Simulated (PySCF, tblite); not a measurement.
# C5H11N: Lewis adducts

What do calculations give for the Lewis adducts of C5H11N (`CC/C(C)=N\C`)?

Computed with tblite 0.8.0 and PySCF 2.14.0 and routines of our own; the level stands in each step. Atoms count from 0.

### 1 The starting structure

17 atoms, charge 0, multiplicity 1; geometry from: start built from the parent or by distance geometry.

### 2 Geometry optimisation with GFN2-xTB

Job settings and geometry (Å):

```
{"job": {"kind": "relax", "xc": "GFN2-xTB", "basis": "xTB"}, "charge": 0, "multiplicity": 1}
C     -1.214300    -1.381500     0.299900
C     -0.657700    -0.395600    -0.728300
C      0.116500     0.711300    -0.004000
C     -0.727800     1.907300     0.449000
N      1.361500     0.738000     0.249500
C      2.188400    -0.372400    -0.192700
H     -1.941600    -0.868900     0.958800
H     -1.746100    -2.177100    -0.202100
H     -0.439100    -1.823200     0.929500
H     -0.000800    -0.934500    -1.397700
H     -1.460900     0.031000    -1.309200
H     -0.092900     2.658600     0.903300
H     -1.448700     1.557400     1.243500
H     -1.265500     2.317200    -0.384100
H      2.270600    -0.399600    -1.274100
H      1.832800    -1.325700     0.226500
H      3.211600    -0.218100     0.212300
```

Command:

```
$ OMP_NUM_THREADS=1 python redox_run.py task.json out
```

One launch serves the whole session: the jobs run in the order shown.

The log of the run:

```text
step      E/eV     max force
  0    -522.85568    1.642
  1    -522.93418    0.397
  2    -522.94503    0.338
  3    -522.95401    0.218
  4    -522.95891    0.179
  5    -522.96257    0.141
  6    -522.96447    0.101
  7    -522.96586    0.075
  8    -522.96671    0.068
  9    -522.96735    0.062
 10    -522.96787    0.061
 11    -522.96837    0.065
 12    -522.96885    0.057
 13    -522.96934    0.060
 14    -522.96991    0.076
 15    -522.97061    0.073
 16    -522.97133    0.066
 17    -522.97187    0.047
 18    -522.97216    0.041
 19    -522.97230    0.025
 20    -522.97238    0.018
 21    -522.97242    0.013
 22    -522.97246    0.016
 23    -522.97250    0.017
 24    -522.97254    0.017
 25    -522.97259    0.018
 26    -522.97264    0.022
 27    -522.97270    0.025
 28    -522.97277    0.026
 29    -522.97285    0.022
 30    -522.97292    0.025
 31    -522.97300    0.023
 32    -522.97310    0.033
 33    -522.97323    0.039
 34    -522.97338    0.036
 35    -522.97353    0.033
 36    -522.97369    0.032
 37    -522.97384    0.032
 38    -522.97396    0.030
 39    -522.97406    0.028
 40    -522.97413    0.023
 41    -522.97418    0.020
 42    -522.97423    0.015
 43    -522.97427    0.013
 44    -522.97430    0.015
 45    -522.97434    0.020
 46    -522.97440    0.025
 47    -522.97448    0.022
 48    -522.97456    0.022
 49    -522.97463    0.017
 50    -522.97469    0.016
 51    -522.97472    0.012
 52    -522.97475    0.016
 53    -522.97477    0.011
 54    -522.97479    0.010
 55    -522.94646    0.778
 56    -522.96603    0.417
 57    -522.97392    0.217
 58    -522.97454    0.144
 59    -522.97505    0.077
 60    -522.97519    0.030
 61    -522.97525    0.012
 62    -522.97527    0.017
 63    -522.97530    0.019
 64    -522.97533    0.017
 65    -522.97536    0.019
 66    -522.97540    0.020
 67    -522.97545    0.022
 68    -522.97549    0.018
 69    -522.97552    0.013
 70    -522.97554    0.011
 71    -522.97556    0.013
 72    -522.97558    0.012
 73    -522.97559    0.008
```

Step by step: (not every step is listed) (the energy doesn't fall at every step)

| step | energy from step 0 (eV) | largest force (eV/Å) |
| --- | --- | --- |
| 0 | 0.0000 | 1.6425 |
| 1 | -0.0785 | 0.3969 |
| 2 | -0.0893 | 0.3382 |
| 3 | -0.0983 | 0.2180 |
| 4 | -0.1032 | 0.1795 |
| 5 | -0.1069 | 0.1405 |
| 6 | -0.1088 | 0.1011 |
| 7 | -0.1102 | 0.0747 |
| 8 | -0.1110 | 0.0683 |
| 14 | -0.1142 | 0.0764 |
| 20 | -0.1167 | 0.0181 |
| 26 | -0.1170 | 0.0218 |
| 32 | -0.1174 | 0.0335 |
| 38 | -0.1183 | 0.0296 |
| 44 | -0.1186 | 0.0150 |
| 50 | -0.1190 | 0.0156 |
| 56 | -0.1104 | 0.4174 |
| 62 | -0.1196 | 0.0169 |
| 68 | -0.1198 | 0.0177 |
| 69 | -0.1198 | 0.0127 |
| 70 | -0.1199 | 0.0112 |
| 71 | -0.1199 | 0.0130 |
| 72 | -0.1199 | 0.0117 |
| 73 | -0.1199 | 0.0078 |

Close pairs (by a distance rule), those that changed most:

| bond | before (Å) | after (Å) | change (Å) |
| --- | --- | --- | --- |
| C3–H12 | 1.128 | 1.088 | -0.040 |
| C2–C3 | 1.532 | 1.498 | -0.034 |
| C5–H16 | 1.111 | 1.090 | -0.021 |
| C0–H6 | 1.107 | 1.088 | -0.019 |
| C1–C2 | 1.533 | 1.515 | -0.018 |
| N4–C5 | 1.453 | 1.436 | -0.017 |
| C3–H13 | 1.073 | 1.089 | +0.016 |
| C1–H10 | 1.079 | 1.092 | +0.013 |

The end geometry stands in the next job.

### 3 Harmonic vibrations with GFN2-xTB

Job settings and geometry (Å):

```
{"job": {"kind": "ir", "xc": "GFN2-xTB", "basis": "xTB"}, "charge": 0, "multiplicity": 1}
C     -1.255904    -1.383293     0.335448
C     -0.688573    -0.404809    -0.695356
C      0.099793     0.695683    -0.016254
C     -0.705471     1.872349     0.443110
N      1.339246     0.715280     0.204500
C      2.228711    -0.341471    -0.187840
H     -1.941963    -0.875741     1.009924
H     -1.795571    -2.185950    -0.163068
H     -0.457335    -1.821097     0.930647
H     -0.048871    -0.944575    -1.396719
H     -1.510413     0.041211    -1.258958
H     -0.072798     2.564247     0.990184
H     -1.522298     1.542441     1.082159
H     -1.137341     2.383372    -0.416193
H      2.489791    -0.233685    -1.243943
H      1.824937    -1.346346    -0.033202
H      3.140779    -0.230660     0.398932
```

The log of the run:

```text
mode    cm-1     km/mol
  1     -53.9      1.71
  2      81.8      0.15
  3     133.2      1.00
  4     184.4      0.09
  5     227.5      0.34
  6     272.2      7.49
  7     289.4      3.02
  8     377.8      0.94
  9     542.5      6.35
 10     579.7      1.30
 11     790.5      1.22
 12     826.2      4.48
 13     955.5     11.87
 14     988.0     10.98
 15    1034.2      2.82
 16    1045.0      9.73
 17    1070.2      5.84
 18    1085.0      4.63
 19    1124.5      7.51
 20    1145.5     23.01
 21    1218.9     25.94
 22    1253.9     26.35
 23    1308.0     10.95
 24    1384.2     16.63
 25    1388.7      4.42
 26    1412.0      0.17
 27    1461.6      7.04
 28    1467.8      2.04
 29    1471.9      5.72
 30    1484.2      6.22
 31    1501.2      3.03
 32    1501.9      1.45
 33    1505.4      2.71
 34    1753.2    132.23
 35    2934.6     52.87
 36    2955.9     33.20
 37    2975.2     30.61
 38    2987.0     23.50
 39    3004.0     35.18
 40    3009.6     24.45
 41    3023.0     19.19
 42    3025.5     42.65
 43    3031.9     55.89
 44    3038.3     30.29
 45    3067.0     18.31
ZPE 394.600  H(298)-E 418.847  G(298)-E 310.920 kJ/mol  S 361.99 J/(mol K)
```

Which atoms move in the most intense modes:

| cm⁻¹ | km/mol | atoms |
| --- | --- | --- |
| 1753 | 132.2 | C2 55 %, N4 42 % |
| 2935 | 52.9 | H15 90 % |
| 2956 | 33.2 | H14 89 % |
| 2975 | 30.6 | H10 60 %, H9 29 % |
| 3004 | 35.2 | H16 90 % |
| 3026 | 42.6 | H7 81 % |
| 3032 | 55.9 | H8 48 %, H6 38 % |
| 3038 | 30.3 | H6 48 %, H8 41 % |

### 4 Relaxing the molecule at PBE0-D3(BJ)/def2-SVP

Settings changed since step 3:

```diff
@@ -1,2 +1,2 @@
-{"job": {"kind": "ir", "xc": "GFN2-xTB", "basis": "xTB"}, "charge": 0, "multiplicity": 1}
+{"job": {"xc": "PBE0", "basis": "def2-SVP", "d3": "d3bj", "grid": 1, "kind": "geom"}, "charge": 0, "multiplicity": 1}
 C     -1.255904    -1.383293     0.335448
```

The log of the run:

```text
step   0  E = -251.40894922  max force = 0.014579
step   1  E = -251.41109849  max force = 0.002491
step   2  E = -251.41116176  max force = 0.000239
step   3  E = -251.41126166  max force = 0.002321
step   4  E = -251.41051338  max force = 0.011667
step   5  E = -251.41150953  max force = 0.006853
step   6  E = -251.41171433  max force = 0.006860
step   7  E = -251.41201028  max force = 0.002510
step   8  E = -251.41205729  max force = 0.000412
step   9  E = -251.41208951  max force = 0.000371
step  10  E = -251.41208604  max force = 0.000060
step  11  E = -251.41208785  max force = 0.000103
optimisation converged
```

Run time: 2.3 min. Hardware: 1 thread of Intel Xeon Platinum 8375C at 2.90GHz, shared host.

Step by step: (the energy doesn't fall at every step)

| step | energy from step 0 (eV) | largest force component (eV/Å) |
| --- | --- | --- |
| 0 | 0.0000 | 0.7497 |
| 1 | -0.0585 | 0.1281 |
| 2 | -0.0602 | 0.0123 |
| 3 | -0.0629 | 0.1194 |
| 4 | -0.0426 | 0.5999 |
| 5 | -0.0697 | 0.3524 |
| 6 | -0.0752 | 0.3528 |
| 7 | -0.0833 | 0.1291 |
| 8 | -0.0846 | 0.0212 |
| 9 | -0.0855 | 0.0191 |
| 10 | -0.0854 | 0.0031 |
| 11 | -0.0854 | 0.0053 |

Distances of close pairs at the start and the end, largest changes first:

| bond | before (Å) | after (Å) | change (Å) |
| --- | --- | --- | --- |
| C3–H12 | 1.088 | 1.103 | +0.015 |
| C3–H13 | 1.089 | 1.103 | +0.014 |
| C0–H6 | 1.088 | 1.101 | +0.013 |
| C5–H16 | 1.090 | 1.103 | +0.013 |
| C2–N4 | 1.259 | 1.272 | +0.013 |
| C0–H8 | 1.088 | 1.101 | +0.013 |
| C0–H7 | 1.088 | 1.100 | +0.012 |
| C5–H15 | 1.094 | 1.106 | +0.012 |

The next job starts from the end point, and lists it.

| at the end point | value |
| --- | --- |
| point group (found at 0.08 Å tolerance) | C1 |
| rotational constants (GHz, main isotopes) | 3.858, 3.215, 1.997 |
| dipole moment (D) | 1.81 |

### 5 Single point (C5H11N): wB97X-D3(BJ)/ma-def2-SVP

Geometry: PBE0-D3(BJ)/def2-SVP.

Job settings and geometry (Å):

```
{"job": {"kind": "sp", "xc": "wB97X", "basis": "ma-def2-SVP", "d3": "d3bj", "grid": 2}, "charge": 0, "multiplicity": 1}
C     -1.101506    -1.366321     0.632527
C     -0.765640    -0.474085    -0.560536
C      0.066785     0.727508    -0.155139
C     -0.708526     1.977878     0.146047
N      1.330754     0.756776    -0.016065
C      2.152206    -0.392073    -0.259881
H     -1.630236    -0.802707     1.416878
H     -1.745841    -2.206715     0.333119
H     -0.189908    -1.783737     1.086263
H     -0.240143    -1.062088    -1.329322
H     -1.696984    -0.116746    -1.027432
H     -0.033314     2.753942     0.527244
H     -1.498830     1.780488     0.889576
H     -1.213629     2.347788    -0.762037
H      2.975626    -0.111020    -0.936969
H      1.647509    -1.280490    -0.683989
H      2.630845    -0.698157     0.686023
```

The log of the run:

```text
coarse grid: 13312 points
cycle   1  E = -251.7855700390  dE =  6.684e-01  |g| = 3.683e-01  |ddm| = 4.333e+00
cycle   2  E = -251.7935737185  dE = -8.004e-03  |g| = 3.881e-01  |ddm| = 1.093e+00
cycle   3  E = -251.8238413829  dE = -3.027e-02  |g| = 4.670e-02  |ddm| = 4.736e-01
cycle   4  E = -251.8245105418  dE = -6.692e-04  |g| = 1.859e-02  |ddm| = 9.381e-02
cycle   5  E = -251.8246096747  dE = -9.913e-05  |g| = 4.466e-03  |ddm| = 3.955e-02
cycle   6  E = -251.8246177015  dE = -8.027e-06  |g| = 1.371e-03  |ddm| = 1.192e-02
final grid: 126128 points
cycle   7  E = -251.8494157798  dE = -1.602e-05  |g| = 2.151e-03  |ddm| = 3.148e-02
cycle   8  E = -251.8494164931  dE = -7.133e-07  |g| = 1.544e-03  |ddm| = 6.425e-03
cycle   9  E = -251.8494170499  dE = -5.568e-07  |g| = 3.035e-04  |ddm| = 2.081e-03
cycle  10  E = -251.8494170664  dE = -1.654e-08  |g| = 1.803e-04  |ddm| = 6.287e-04
cycle  11  E = -251.8494170741  dE = -7.609e-09  |g| = 1.534e-05  |ddm| = 3.294e-04
converged SCF energy = -251.8494170741
```

It took 12 s on 1 thread of Intel Xeon Platinum 8375C at 2.90GHz, shared host.

### 6 Geometry optimisation with GFN2-xTB

This step treats C5H12N−, `CC[C@@H](C)[N-]C`.

Job settings and geometry (Å):

```
{"job": {"kind": "relax", "xc": "GFN2-xTB", "basis": "xTB"}, "charge": -1, "multiplicity": 1}
C     -1.085300    -1.372400     0.627200
C     -0.776400    -0.465400    -0.583600
C      0.084200     0.719900    -0.151900
C     -0.711000     1.992500     0.125400
N      1.327500     0.752900    -0.004700
C      2.141200    -0.393800    -0.268700
H     -1.629800    -0.796900     1.405900
H     -1.734400    -2.197700     0.338100
H     -0.180900    -1.790600     1.085000
H     -0.249500    -1.064800    -1.324000
H     -1.703900    -0.120700    -1.034300
H     -0.041800     2.747200     0.527100
H     -1.510000     1.782800     0.906200
H     -1.206200     2.345900    -0.770900
H      2.968200    -0.094100    -0.936500
H      1.641100    -1.278600    -0.663000
H      2.632000    -0.692000     0.689000
H      0.119100     1.033800    -1.212900
```

The log of the run:

```text
step      E/eV     max force
  0    -537.44310   11.613
  1    -538.82826    4.650
  2    -539.33942    2.546
  3    -539.84808    1.522
  4    -539.99099    1.285
  5    -540.09940    0.849
  6    -540.16829    0.684
  7    -540.20661    0.543
  8    -540.24448    0.582
  9    -540.28316    0.676
 10    -540.31690    0.602
 11    -540.34381    0.309
 12    -540.36271    0.310
 13    -540.37929    0.471
 14    -540.39648    0.542
 15    -540.41266    0.447
 16    -540.43035    0.301
 17    -540.44683    0.349
 18    -540.46450    0.392
 19    -540.48348    0.401
 20    -540.49851    0.270
 21    -540.50691    0.196
 22    -540.51240    0.184
 23    -540.51739    0.181
 24    -540.52237    0.188
 25    -540.52647    0.161
 26    -540.52931    0.159
 27    -540.53174    0.132
 28    -540.53438    0.149
 29    -540.53689    0.138
 30    -540.53892    0.144
 31    -540.54083    0.135
 32    -540.54341    0.135
 33    -540.54707    0.181
 34    -540.55074    0.172
 35    -540.55382    0.135
 36    -540.55634    0.108
 37    -540.55894    0.119
 38    -540.56194    0.142
 39    -540.56540    0.168
 40    -540.56916    0.143
 41    -540.57272    0.126
 42    -540.57535    0.111
 43    -540.57718    0.091
 44    -540.57869    0.091
 45    -540.58029    0.110
 46    -540.58212    0.108
 47    -540.58416    0.091
 48    -540.58583    0.084
 49    -540.58696    0.086
 50    -540.58811    0.082
 51    -540.58929    0.089
 52    -540.59065    0.091
 53    -540.59218    0.115
 54    -540.59380    0.130
 55    -540.59518    0.087
 56    -540.59606    0.060
 57    -540.59669    0.063
 58    -540.59733    0.079
 59    -540.59797    0.076
 60    -540.59853    0.052
 61    -540.59900    0.048
 62    -540.59938    0.062
 63    -540.60003    0.085
 64    -540.60085    0.081
 65    -540.60168    0.070
 66    -540.60229    0.051
 67    -540.60281    0.054
 68    -540.60343    0.059
 69    -540.60424    0.068
 70    -540.60515    0.067
 71    -540.60598    0.067
 72    -540.60663    0.062
 73    -540.60713    0.055
 74    -540.60751    0.039
 75    -540.60776    0.035
 76    -540.60792    0.028
 77    -540.60803    0.021
 78    -540.60810    0.022
 79    -540.60817    0.025
 80    -540.60825    0.021
 81    -540.60839    0.030
 82    -540.60852    0.027
 83    -540.60862    0.021
 84    -540.60870    0.019
 85    -540.60879    0.021
 86    -540.60888    0.025
 87    -540.60895    0.016
 88    -540.60899    0.010
 89    -540.60900    0.007
```

Step by step: (not every step is listed)

| step | energy from step 0 (eV) | largest force (eV/Å) |
| --- | --- | --- |
| 0 | 0.0000 | 11.6130 |
| 1 | -1.3852 | 4.6504 |
| 2 | -1.8963 | 2.5465 |
| 3 | -2.4050 | 1.5224 |
| 4 | -2.5479 | 1.2852 |
| 5 | -2.6563 | 0.8493 |
| 6 | -2.7252 | 0.6844 |
| 7 | -2.7635 | 0.5432 |
| 8 | -2.8014 | 0.5823 |
| 15 | -2.9696 | 0.4470 |
| 22 | -3.0693 | 0.1840 |
| 29 | -3.0938 | 0.1385 |
| 36 | -3.1132 | 0.1085 |
| 43 | -3.1341 | 0.0910 |
| 50 | -3.1450 | 0.0825 |
| 57 | -3.1536 | 0.0633 |
| 64 | -3.1578 | 0.0809 |
| 71 | -3.1629 | 0.0675 |
| 78 | -3.1650 | 0.0225 |
| 84 | -3.1656 | 0.0193 |
| 85 | -3.1657 | 0.0215 |
| 86 | -3.1658 | 0.0251 |
| 87 | -3.1659 | 0.0159 |
| 88 | -3.1659 | 0.0101 |
| 89 | -3.1659 | 0.0067 |

Close pairs (by a distance rule), those that changed most:

| bond | before (Å) | after (Å) | change (Å) |
| --- | --- | --- | --- |
| C2–N4 | 1.252 | 1.397 | +0.144 |
| C1–C2 | 1.527 | 1.594 | +0.067 |
| C5–H15 | 1.090 | 1.142 | +0.052 |
| C3–H12 | 1.137 | 1.086 | -0.050 |
| C2–H17 | 1.107 | 1.147 | +0.040 |
| C5–H14 | 1.104 | 1.140 | +0.035 |
| N4–C5 | 1.431 | 1.400 | -0.031 |
| C0–C1 | 1.544 | 1.520 | -0.024 |

The next job starts from the end point, and lists it.

[end of part 1 of 3]
